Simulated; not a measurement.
# MgRe: what a guessed cell relaxes into, part 2 of 2

The task: take a trial cell of MgRe to zero force and stress.

DFT PBE, scalar-relativistic, plane waves, PAW. Earlier steps stand in the parts before.

## 4. Spin check on a coarse mesh

input.yaml

```yaml
crystal:
  lattice:
    - [2.6592057747, 0.0, 0.0]
    - [0.0, 2.6592057747, 0.0]
    - [0.0, 0.0, 4.5300118846]
  atoms:
    - { symbol: Mg, position: [0.0, 0.0, 0.0] }
    - { symbol: Re, position: [0.5, 0.5, 0.5], spin: 1.0 }
basis:
  ecutwfc: 420
kpoints:
  mp_grid: { grid: [6, 6, 4] }
hamiltonian:
  xc: pbe
scf:
  occupations: { method: gaussian, width: 0.1 }
  lower_state_search: "off"
output:
  forces: true
  stress: true
  eigenvalues: true
  populations: true
magnetization:
  spin_polarized: true
```

Started as:

```bash
$ dft run input.yaml --threads 1 --pin off --max-ram 2560MiB --backend cpu --events-out ev --progress --plain --runs-dir out
```

What it wrote, cut to the lines that bear on the results:

```text
[...]
SCF converged after 17 iterations
Magnetization: 0.0000 μB (12.5000 up, 12.5000 down)
Absolute magnetization: 0.0000 μB (∫|ρ↑−ρ↓|, with the PAW one-centre terms)
Spin contamination: 0.0000 ħ² per cell (⟨S²⟩ above its minimum at these occupations)
Per-site moments (μB) at R_I (Å): [(-5.050408200445955e-7, 1.0969223820637501), (9.661300719668876e-6, 1.0969223820637501)]
Free energy (F): -12791.016121 eV
[...]
E sigma→0 (E₀):  -12791.011558 eV
Entropy (-TS):   -0.009124 eV (-4.562 meV/atom)
Fermi energy:    15.358066 eV
[...]
--- Forces (eV/Å), atoms counted from 1 ---
  atom   1  Mg    -0.00000000     0.00000000     0.00000000
  atom   2  Re     0.00000000     0.00000000     0.00000000
[...]
--- Stress (GPa, compression-positive) ---
        0.084375       0.000000       0.000000
        0.000000       0.084375       0.000000
        0.000000       0.000000       0.072778
  P = ⅓ Tr σ = 0.0805 GPa (0.805 kbar)
--- Band table (eV; the first three rows and the last of 60) ---
  k-point 0 ↑: bands = ["-64.6995", "-59.8287", "-26.6029", "-26.5548", "-26.5548", "-26.3085", "-26.2563", "-26.2563", "6.4138", "10.5441", "10.7414", "14.6039", "16.6398", "16.6398", "18.3783", "20.1755", "26.7913"]
[...]
--- Löwdin populations: 2 sites ---
  site symbol       q [e]    m [muB]
     0     Mg      8.9311    -0.0000
     1     Re     15.5416     0.0000
  spilling = 0.021093 (of n_electrons = 25.000000)
```

Run time: 7.4 s. Hardware: 1 thread of Intel Xeon at 2.50GHz (Skylake/Cascade Lake), shared host; peak memory 0.31 GiB.

By site:

```tsv
atom	Löwdin electrons
Mg1	8.93
Re2	15.54
```

The Löwdin counts miss 0.53 of the 25 electrons, which the atomic orbitals do not span, so they are no charges.

The same cell is solved with trial moments on Re. The largest site moment that stays is 0.00 μB and the cell's total 0.00 μB. The workflow keeps spin only above 0.25 μB on a site, so the next run goes without spin.

## 5. Final relaxation

The end of the coarse run is made exact in the group found at a tolerance of 0.06 Å and reduced to its primitive cell.

input.yaml

```yaml
crystal:
  lattice:
    - [2.6592057747, 0.0, 0.0]
    - [0.0, 2.6592057747, 0.0]
    - [0.0, 0.0, 4.5300118846]
  atoms:
    - { symbol: Mg, position: [0.0, 0.0, 0.0] }
    - { symbol: Re, position: [0.5, 0.5, 0.5] }
basis:
  ecutwfc: 420
kpoints:
  mp_grid: { grid: [20, 20, 12] }
hamiltonian:
  xc: pbe
scf:
  occupations: { method: gaussian, width: 0.1 }
output:
  forces: true
  stress: true
  eigenvalues: true
relax:
  adjacent_minimum: "off"
  f_tol: 0.01
  max_steps: 80
  cell: { stress_tol: 0.05 }
```

Started as:

```bash
$ dft run input.yaml --threads 1 --pin off --max-ram 2560MiB --backend cpu --events-out ev --progress --plain --runs-dir out
```

What it wrote, cut to the lines that bear on the results:

```text
Warning: RAYON_NUM_THREADS=1 ignored (pool sized by the plan → 1); use --threads N
[...]
[... 4 set-up lines as earlier in the session ...]
[...]
Crystal: 2 atoms, lattice volume = 32.033 Å³
Basis set: ecut = 420 eV, 627 PW (Γ), exchange–correlation on 36×36×64 points (8 copies of the dense FFT grid, shifted against one another)
Bands: 17, of which v1, the nominal top of the filled ones, is band 13 counted from 1 (12 counted from 0)
[... 1 set-up line as earlier in the session ...]
Space group: P4/mmm (ITA 123), of the structure as read, at distance tolerance 3.2e-5 Å
k-points: 462 of 4800
[...]
SCF iter   1: F=—  HF=-12791.114028 eV  |F-HF|=—  |Δ(HF+E_count)|=         —  Δρ=1.43e-2  dr2=5.35e-2  ethr=1.77e-3  ⟨swp⟩=5.0  Hψ=36549  notcnv=0
[...]
--- Stress (GPa, compression-positive) ---
       -0.010794       0.000000      -0.000000
        0.000000      -0.010794      -0.000000
       -0.000000      -0.000000       0.005780
  P = ⅓ Tr σ = -0.0053 GPa (-0.053 kbar)
--- Band table (eV; the first three rows and the last of 462) ---
  k-point 0: bands = ["-64.7844", "-59.9515", "-26.7350", "-26.6770", "-26.6770", "-26.4555", "-26.3067", "-26.3067", "6.3617", "10.5090", "10.7978", "14.5073", "16.5126", "16.5126", "18.3134", "20.0534", "26.6342"]
[...]
--- Relaxed structure (3 steps of the walk, 3 accepted, 1 SCFs on fresh bases) ---
  F+E_penalty+E_count = -12791.09832486 eV   max|allowed force component| = 1.282e-29 eV/Å   (the final SCF, on the basis selected at the relaxed cell)
  cell:  # Å, volume = 32.1954 Å³
    - [2.665951110975449, 8.06296345236038e-35, 0.0]
    - [8.06296345236038e-35, 2.665951110975449, 0.0]
    - [0.0, 0.0, 4.529905924553817]
  atoms:
    - { symbol: Mg, position: [-4.021529366771898e-87, 1.1316407202238976e-36, 0.0] }
    - { symbol: Re, position: [0.49999999999999994, 0.49999999999999994, 0.5] }
```

Wall time 1.9 min (1 thread of Intel Xeon at 2.50GHz (Skylake/Cascade Lake), shared host); peak memory 0.53 GiB.

Relaxation path:

```
step  energy from step 1 (eV/cell)  largest force component (eV/Å)  pressure (GPa)  volume (Å³)
   1                        0.0000                          0.0000            0.86        32.03
   2                        0.0000                          0.0000           -0.77        32.35
   3                       -0.0005                          0.0000            0.00        32.20
   4                       -0.0006                          0.0000           -0.01        32.20
```

Step 1 is the start. Step 4 repeats the geometry before it on a plane-wave basis chosen anew for that cell, so its energy need not be comparable with the rows above.

|  | before | after | change |
| --- | --- | --- | --- |
| a (Å) | 2.659 | 2.666 | +0.3 % |
| b (Å) | 2.659 | 2.666 | +0.3 % |
| c (Å) | 4.530 | 4.530 | 0.0 % |
| volume (Å³/atom) | 16.02 | 16.10 | +0.5 % |
| shortest distance (Å) | 2.659 | 2.666 | +0.3 % |
| space group (0.01 Å) | P4/mmm | P4/mmm | same |

Forces and stress were held to the start's 16 operations: a distortion of lower symmetry was not tested.

## 6. Results

The summary covers parts 1 to 2. Changes of volume or cell count from the first structure of part 1.

| quantity | value |
| --- | --- |
| symmetry at the end (tolerance 0.05 Å) | space group P4/mmm (No. 123) |
| conventional cell | a = 2.666 Å, b = 2.666 Å, c = 4.530 Å, α = 90.00°, β = 90.00°, γ = 90.00° |
| volume | 16.10 Å³/atom |
| energy over the elements | +0.39 eV/atom |
| gap on the mesh | none (metal) |

**Reading.** The space group P4/mmm (No. 123) is kept, and the volume per atom shrinks by 12.3 % from the first guess. The formation energy is positive, so the separate elements lie lower. No finished test with a distortion of lower symmetry is shown, so the end may be a saddle point. The runs treat Re without spin-orbit coupling. Other magnetic orders were not searched.
